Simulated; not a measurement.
# AlCl2FH2O: two geometries relaxed, part 2 of 2

Aim: relax the geometries before and after the reaction (ligand exchange), and see whether they are two minima and how far apart in energy. Meant to form: Al1–Cl6, H7–O2; to break: Al1–O2, H7–Cl6. The start is a guess near the saddle point, from which both ends are pulled out.

RKS PBE-D4/6-31G*. Earlier steps stand in the parts before.

## Step 4: A restrained relaxation towards end B

Springs on the bonds that form and break draw the guess towards this end; the thresholds are loose.

input.yaml

```yaml
crystal:
  periodic: [false, false, false]
  atoms:
    - { symbol: Al, position_ang: [0.0, 0.0, 0.0] }
    - { symbol: O, position_ang: [0.0, 0.0, 2.13] }
    - { symbol: H, position_ang: [-0.9095, -0.2814, 2.4671] }
    - { symbol: Cl, position_ang: [1.9312, 0.0, -1.115] }
    - { symbol: F, position_ang: [-1.4635, 0.0, -0.845] }
    - { symbol: Cl, position_ang: [0.5396, 2.3395, 0.7978] }
    - { symbol: H, position_ang: [0.2842, 1.2321, 1.9417] }
basis:
  gaussian: { orbitals: "6-31G*" }
hamiltonian:
  xc: pbe
  dispersion: d4
relax:
  f_tol: 0.15
  max_steps: 25
  restrain:
    - { distance: [0, 5], at: 2.23, k: 30.0 }
    - { distance: [6, 1], at: 1.01, k: 30.0 }
    - { distance: [0, 1], at: 2.98, k: 30.0 }
    - { distance: [6, 5], at: 2.57, k: 30.0 }
```

Run with:

```sh
$ dft run input.yaml --threads 2 --pin off --max-ram 3072MiB --backend cpu --events-out ev --progress --plain --runs-dir out
```

Output:

```text
Warning: RAYON_NUM_THREADS=2 ignored (pool sized by the plan → 2); use --threads N
The last accepted step is kept in <dir> (removed where the run ends without a failure and the disk answers)
Engine: dft, x86_64-unknown-linux-gnu
Functional definition: PBE
  parameter kappa = 0.804
  parameter beta = 0.06672455060314922
  exchange = pbe_x(kappa = kappa, mu = beta*pi^2/3)
  correlation = pbe_c(beta = beta)
1013 factors; their error is unknown
mean field evaluation 1: about -36416.4939 eV, gradient 6.1e1 eV
mean field evaluation 2: about -36380.8891 eV, gradient 1.5e2 eV
mean field evaluation 4: about -36422.9765 eV, gradient 9.5e0 eV
mean field evaluation 8: about -36423.2023 eV, gradient 7.9e-2 eV
mean field evaluation 16: about -36423.1697 eV, gradient 5.7e-5 eV
mean field -36423.16969338 eV, -1338.5267977207 hartree, gradient 5.7e-5 eV, S^2 0.000000; 0 other end points of the search recorded, 0 dependent functions left out
the calculation of the forces begins
reference -36423.16973775 eV, -1338.5267993510 hartree; 33, 33 occupied and 58, 58 virtual orbitals, 1013 factors
relax step   1: F+E_penalty+E_count = -36423.33958833 eV  Δ(F+E_penalty+E_count) = +0.000e0 eV  max|allowed force component| = 2.211e0 eV/Å  E_restraint = 27.02092360 eV  max|allowed force component, restraints' pulls added| = 2.840e1 eV/Å  Δτ_max = 0.0000 Å  (26 SCF iters, accepted)
  distance Al 0 - Cl 5 = 2.5300 Å
  distance H 6 - O 1 = 1.2784 Å
  distance Al 0 - O 1 = 2.1300 Å
  distance H 6 - Cl 5 = 1.6125 Å
these checks for a lower state are left out or cut short: starts, cluster_reference, orbital_swaps, neighbouring_geometries, increment
1013 factors; their error is unknown
mean field -36423.27758685 eV, -1338.5307627324 hartree, gradient 2.0e-5 eV, S^2 0.000000; 0 other end points of the search recorded, 0 dependent functions left out
the calculation of the forces begins
reference -36423.27763088 eV, -1338.5307643504 hartree; 33, 33 occupied and 58, 58 virtual orbitals, 1013 factors
relax step   2: F+E_penalty+E_count = -36423.44546195 eV  Δ(F+E_penalty+E_count) = -1.059e-1 eV  max|allowed force component| = 2.588e0 eV/Å  E_restraint = 11.68919505 eV  max|allowed force component, restraints' pulls added| = 1.776e1 eV/Å  Δτ_max = 0.1966 Å  (33 SCF iters, accepted)
  distance Al 0 - Cl 5 = 2.4555 Å
  distance H 6 - O 1 = 1.1317 Å
  distance Al 0 - O 1 = 2.4062 Å
  distance H 6 - Cl 5 = 1.9500 Å
these checks for a lower state are left out or cut short: starts, cluster_reference, orbital_swaps, neighbouring_geometries, increment
1013 factors; their error is unknown
mean field evaluation 32: about -36423.5626 eV, gradient 1.7e-5 eV
mean field -36423.56257523 eV, -1338.5412358622 hartree, gradient 1.7e-5 eV, S^2 0.000000; 0 other end points of the search recorded, 0 dependent functions left out
the calculation of the forces begins
reference -36423.56261860 eV, -1338.5412374560 hartree; 33, 33 occupied and 58, 58 virtual orbitals, 1013 factors
relax step   3: F+E_penalty+E_count = -36423.73311613 eV  Δ(F+E_penalty+E_count) = -2.877e-1 eV  max|allowed force component| = 2.614e0 eV/Å  E_restraint = 3.14227406 eV  max|allowed force component, restraints' pulls added| = 8.218e0 eV/Å  Δτ_max = 0.1948 Å  (33 SCF iters, accepted)
  distance Al 0 - Cl 5 = 2.3524 Å
  distance H 6 - O 1 = 0.9987 Å
  distance Al 0 - O 1 = 2.6612 Å
  distance H 6 - Cl 5 = 2.2655 Å
these checks for a lower state are left out or cut short: starts, cluster_reference, orbital_swaps, neighbouring_geometries, increment
1013 factors; their error is unknown
mean field -36423.84808143 eV, -1338.5517280215 hartree, gradient 8.5e-6 eV, S^2 0.000000; 0 other end points of the search recorded, 0 dependent functions left out
the calculation of the forces begins
reference -36423.84812460 eV, -1338.5517296080 hartree; 33, 33 occupied and 58, 58 virtual orbitals, 1013 factors
relax step   4: F+E_penalty+E_count = -36424.01544235 eV  Δ(F+E_penalty+E_count) = -2.823e-1 eV  max|allowed force component| = 1.644e0 eV/Å  E_restraint = 0.17912390 eV  max|allowed force component, restraints' pulls added| = 2.584e0 eV/Å  Δτ_max = 0.1945 Å  (33 SCF iters, accepted)
  distance Al 0 - Cl 5 = 2.2251 Å
  distance H 6 - O 1 = 0.9710 Å
  distance Al 0 - O 1 = 2.8960 Å
  distance H 6 - Cl 5 = 2.5122 Å
these checks for a lower state are left out or cut short: starts, cluster_reference, orbital_swaps, neighbouring_geometries, increment
1013 factors; their error is unknown
mean field -36424.11394641 eV, -1338.5614983796 hartree, gradient 1.9e-5 eV, S^2 0.000000; 0 other end points of the search recorded, 0 dependent functions left out
the calculation of the forces begins
reference -36424.11398934 eV, -1338.5614999569 hartree; 33, 33 occupied and 58, 58 virtual orbitals, 1013 factors
relax step   5: F+E_penalty+E_count = -36424.27700490 eV  Δ(F+E_penalty+E_count) = -2.616e-1 eV  max|allowed force component| = 1.152e0 eV/Å  E_restraint = 0.01206495 eV  max|allowed force component, restraints' pulls added| = 1.029e0 eV/Å  Δτ_max = 0.1946 Å  (31 SCF iters, accepted)
  distance Al 0 - Cl 5 = 2.2122 Å
  distance H 6 - O 1 = 1.0110 Å
  distance Al 0 - O 1 = 2.9595 Å
  distance H 6 - Cl 5 = 2.5781 Å
these checks for a lower state are left out or cut short: starts, cluster_reference, orbital_swaps, neighbouring_geometries, increment
1013 factors; their error is unknown
mean field -36424.15130239 eV, -1338.5628711864 hartree, gradient 1.6e-5 eV, S^2 0.000000; 0 other end points of the search recorded, 0 dependent functions left out
the calculation of the forces begins
reference -36424.15134532 eV, -1338.5628727641 hartree; 33, 33 occupied and 58, 58 virtual orbitals, 1013 factors
relax step   6: F+E_penalty+E_count = -36424.31429212 eV  Δ(F+E_penalty+E_count) = -3.729e-2 eV  max|allowed force component| = 1.118e0 eV/Å  E_restraint = 0.01592412 eV  max|allowed force component, restraints' pulls added| = 8.055e-1 eV/Å  Δτ_max = 0.0351 Å  (28 SCF iters, accepted)
  distance Al 0 - Cl 5 = 2.2076 Å
  distance H 6 - O 1 = 1.0072 Å
  distance Al 0 - O 1 = 2.9575 Å
  distance H 6 - Cl 5 = 2.5767 Å
these checks for a lower state are left out or cut short: starts, cluster_reference, orbital_swaps, neighbouring_geometries, increment
1013 factors; their error is unknown
mean field -36424.16767076 eV, -1338.5634727130 hartree, gradient 7.9e-6 eV, S^2 0.000000; 0 other end points of the search recorded, 0 dependent functions left out
the calculation of the forces begins
reference -36424.16771373 eV, -1338.5634742920 hartree; 33, 33 occupied and 58, 58 virtual orbitals, 1013 factors
relax step   7: F+E_penalty+E_count = -36424.33065458 eV  Δ(F+E_penalty+E_count) = -1.636e-2 eV  max|allowed force component| = 1.144e0 eV/Å  E_restraint = 0.01867813 eV  max|allowed force component, restraints' pulls added| = 6.674e-1 eV/Å  Δτ_max = 0.0202 Å  (27 SCF iters, accepted)
  distance Al 0 - Cl 5 = 2.2046 Å
  distance H 6 - O 1 = 1.0049 Å
  distance Al 0 - O 1 = 2.9568 Å
  distance H 6 - Cl 5 = 2.5761 Å
these checks for a lower state are left out or cut short: starts, cluster_reference, orbital_swaps, neighbouring_geometries, increment
1013 factors; their error is unknown
mean field evaluation 64: about -36424.2350 eV, gradient 5.2e-2 eV
mean field -36424.20160375 eV, -1338.5647197271 hartree, gradient 7.4e-6 eV, S^2 0.000000; 0 other end points of the search recorded, 0 dependent functions left out
the calculation of the forces begins
reference -36424.20164682 eV, -1338.5647213100 hartree; 33, 33 occupied and 58, 58 virtual orbitals, 1013 factors
relax step   8: F+E_penalty+E_count = -36424.36443031 eV  Δ(F+E_penalty+E_count) = -3.378e-2 eV  max|allowed force component| = 1.120e0 eV/Å  E_restraint = 0.02814671 eV  max|allowed force component, restraints' pulls added| = 1.900e-1 eV/Å  Δτ_max = 0.0832 Å  (27 SCF iters, accepted)
  distance Al 0 - Cl 5 = 2.1977 Å
  distance H 6 - O 1 = 0.9965 Å
  distance Al 0 - O 1 = 2.9575 Å
  distance H 6 - Cl 5 = 2.5820 Å
these checks for a lower state are left out or cut short: starts, cluster_reference, orbital_swaps, neighbouring_geometries, increment
1013 factors; their error is unknown
mean field -36424.19544448 eV, -1338.5644933780 hartree, gradient 1.7e-5 eV, S^2 0.000000; 0 other end points of the search recorded, 0 dependent functions left out
the calculation of the forces begins
reference -36424.19548770 eV, -1338.5644949667 hartree; 33, 33 occupied and 58, 58 virtual orbitals, 1013 factors
relax step   9: F+E_penalty+E_count = -36424.35807777 eV  Δ(F+E_penalty+E_count) = +6.353e-3 eV  max|allowed force component| = 1.265e0 eV/Å  E_restraint = 0.03696238 eV  max|allowed force component, restraints' pulls added| = 6.716e-1 eV/Å  Δτ_max = 0.1268 Å  (27 SCF iters, rejected (line search))
  distance Al 0 - Cl 5 = 2.1971 Å
  distance H 6 - O 1 = 0.9907 Å
  distance Al 0 - O 1 = 2.9484 Å
  distance H 6 - Cl 5 = 2.5728 Å
these checks for a lower state are left out or cut short: starts, cluster_reference, orbital_swaps, neighbouring_geometries, increment
1013 factors; their error is unknown
mean field -36424.20809185 eV, -1338.5649581606 hartree, gradient 8.0e-6 eV, S^2 0.000000; 0 other end points of the search recorded, 0 dependent functions left out
the calculation of the forces begins
reference -36424.20813495 eV, -1338.5649597442 hartree; 33, 33 occupied and 58, 58 virtual orbitals, 1013 factors
relax step  10: F+E_penalty+E_count = -36424.37112868 eV  Δ(F+E_penalty+E_count) = -6.698e-3 eV  max|allowed force component| = 1.194e0 eV/Å  E_restraint = 0.03129901 eV  max|allowed force component, restraints' pulls added| = 3.894e-2 eV/Å  Δτ_max = 0.0413 Å  (26 SCF iters, accepted)
  distance Al 0 - Cl 5 = 2.1968 Å
  distance H 6 - O 1 = 0.9948 Å
  distance Al 0 - O 1 = 2.9529 Å
  distance H 6 - Cl 5 = 2.5739 Å
1013 factors; their error is unknown
mean field evaluation 96: about -36424.2081 eV, gradient 4.6e-3 eV
mean field -36424.20809185 eV, -1338.5649581606 hartree, gradient 8.0e-6 eV, S^2 0.000000; 1 other end points of the search recorded, 0 dependent functions left out
the calculation of the forces begins
reference -36424.20813495 eV, -1338.5649597442 hartree; 33, 33 occupied and 58, 58 virtual orbitals, 1013 factors
Total energy: -36424.37117177 eV, -1338.5709512369 hartree
Atom 0 at     0.190355     0.540811    -0.469249 Å, force     0.053678     0.726568     1.193838 eV/Å
Atom 1 at     0.037507    -0.084967     2.412513 Å, force     0.096154     0.631160    -0.727813 eV/Å
Atom 2 at    -0.928427    -0.190273     2.538428 Å, force     0.004953    -0.004303     0.008434 eV/Å
Atom 3 at     1.916476    -0.343156    -1.245028 Å, force    -0.014326     0.006625     0.006094 eV/Å
Atom 4 at    -1.318979    -0.049530    -0.814234 Å, force    -0.021797    -0.005247    -0.010968 eV/Å
Atom 5 at     0.315569     2.518237     0.479347 Å, force    -0.049810    -0.803558    -0.534049 eV/Å
Atom 6 at     0.169499     0.899078     2.474824 Å, force    -0.068852    -0.551245     0.064463 eV/Å
Dipole moment:    -0.284839     0.057090     0.297997 e Å
```

Run time: 16 s. Hardware: 2 threads of AMD EPYC 7B13 (Zen 3), shared host; peak memory 0.17 GiB.

Step by step:

```
step  energy from step 1 (eV)  largest force component (eV/Å)
   1                   0.0000                          2.2112
   2                  -0.1059                          2.5882
   3                  -0.3935                          2.6142
   4                  -0.6759                          1.6441
   5                  -0.9374                          1.1516
   6                  -0.9747                          1.1182
   7                  -0.9911                          1.1436
   8                  -1.0248                          1.1195
  9x                  -1.0185                          1.2655
  10                  -1.0315                          1.1938
```

Step 1 is the start. 1 step was tried and not accepted (9; marked x where the table lists them). Energies and forces in the table leave out the springs, which the log lists apart; the run stops on the force with the springs' pull added.

After: Bond lengths: O2–H3 0.980 Å, Al1–Cl4 2.089 Å, Al1–F5 1.657 Å, Al1–Cl6 2.197 Å, O2–H7 0.995 Å. Angles: H3–O2–H7 103.2°, Cl4–Al1–F5 121.6°, Cl4–Al1–Cl6 119.6°, F5–Al1–Cl6 117.6°.

Pairs that crossed the distance rule for bonds on the way: came closer O2–H7; moved apart Al1–O2.

## Step 5: End point B

It starts where the restrained run ended.

input.yaml

```yaml
crystal:
  periodic: [false, false, false]
  atoms:
    - { symbol: Al, position_ang: [0.190355, 0.540811, -0.469249] }
    - { symbol: O, position_ang: [0.037507, -0.084967, 2.412513] }
    - { symbol: H, position_ang: [-0.928427, -0.190273, 2.538428] }
    - { symbol: Cl, position_ang: [1.916476, -0.343156, -1.245028] }
    - { symbol: F, position_ang: [-1.318979, -0.04953, -0.814234] }
    - { symbol: Cl, position_ang: [0.315569, 2.518237, 0.479347] }
    - { symbol: H, position_ang: [0.169499, 0.899078, 2.474824] }
basis:
  gaussian: { orbitals: "6-31G*" }
hamiltonian:
  xc: pbe
  dispersion: d4
relax:
  f_tol: 0.03
  max_steps: 50
```

Run with:

```sh
$ dft run input.yaml --threads 2 --pin off --max-ram 3072MiB --backend cpu --events-out ev --progress --plain --runs-dir out
```

Output, cut to the lines that bear on the results:

```text
Warning: RAYON_NUM_THREADS=2 ignored (pool sized by the plan → 2); use --threads N
[...]
[... 1 set-up line as earlier in the session ...]
[...]
1013 factors; their error is unknown
[...]
mean field -36424.20809656 eV, -1338.5649583336 hartree, gradient 6.9e-5 eV, S^2 0.000000; 0 other end points of the search recorded, 0 dependent functions left out
[...]
reference -36424.20814024 eV, -1338.5649599387 hartree; 33, 33 occupied and 58, 58 virtual orbitals, 1013 factors
relax step   1: F+E_penalty+E_count = -36424.37113339 eV  Δ(F+E_penalty+E_count) = +0.000e0 eV  max|allowed force component| = 1.194e0 eV/Å  Δτ_max = 0.0000 Å  (25 SCF iters, accepted)
[...]
relax step   3: F+E_penalty+E_count = -36424.93183726 eV  Δ(F+E_penalty+E_count) = -3.112e-1 eV  max|allowed force component| = 1.195e0 eV/Å  Δτ_max = 0.1949 Å  (32 SCF iters, accepted)
[...]
mean field -36425.10534776 eV, -1338.5979317071 hartree, gradient 2.4e-5 eV, S^2 0.000000; 1 other end points of the search recorded, 0 dependent functions left out
[...]
reference -36425.10539259 eV, -1338.5979333544 hartree; 33, 33 occupied and 58, 58 virtual orbitals, 1013 factors
Total energy: -36425.27876901 eV, -1338.6043048203 hartree
Atom 0 at     0.157969     0.573023    -0.030264 Å, force    -0.002708     0.018146     0.006580 eV/Å
Atom 1 at     0.095173     0.028243     1.882502 Å, force     0.016891    -0.016543    -0.004019 eV/Å
Atom 2 at    -0.774393    -0.401623     2.045211 Å, force    -0.003315     0.014967    -0.007813 eV/Å
Atom 3 at     1.815810    -0.422819    -0.875382 Å, force     0.002123    -0.000504    -0.002907 eV/Å
Atom 4 at    -1.371572    -0.006160    -0.394252 Å, force    -0.000255    -0.001210     0.002828 eV/Å
Atom 5 at     0.339856     2.673206     0.319518 Å, force    -0.002387    -0.020190    -0.003379 eV/Å
Atom 6 at     0.119156     0.846330     2.429269 Å, force    -0.010349     0.005334     0.008709 eV/Å
Dipole moment:    -0.357383    -0.181063     1.016369 e Å
```

Wall time 15 s (2 threads of AMD EPYC 7B13 (Zen 3), shared host); peak memory 0.17 GiB.

The steps of the relaxation:

```csv
step,energy from step 1 (eV),largest force component (eV/Å)
1,0.0000,1.1940
2,-0.2495,1.1684
3,-0.5607,1.1947
4,-0.7737,1.2271
5,-0.8568,0.4088
6,-0.8832,0.3544
7,-0.9041,0.2052
8,-0.9070,0.0592
9,-0.9076,0.0202
```

Step 1 is the start.

After: Bond lengths: Al1–O2 1.990 Å, O2–H3 0.984 Å, Al1–Cl4 2.111 Å, Al1–F5 1.676 Å, Al1–Cl6 2.137 Å, O2–H7 0.984 Å. Angles: Al1–O2–H3 107.9°, Al1–O2–H7 107.8°, H3–O2–H7 107.0°, O2–Al1–Cl4 106.3°, O2–Al1–F5 94.9°, O2–Al1–Cl6 96.6°, Cl4–Al1–F5 117.8°, Cl4–Al1–Cl6 117.5°, F5–Al1–Cl6 116.9°.

Pairs that crossed the distance rule for bonds on the way: came closer Al1–O2.

## Step 6: Results

This closing draws on all 2 parts.

```
                           quantity                     value
                              end A  16 moves, 1.438 eV lower
                              end B   8 moves, 0.908 eV lower
largest difference between the ends                    0.03 Å
            end B relative to end A                 +0.000 eV
```

The two relaxations end at one structure, within 0.03 Å: no second minimum was found from this start, which doesn't rule one out.
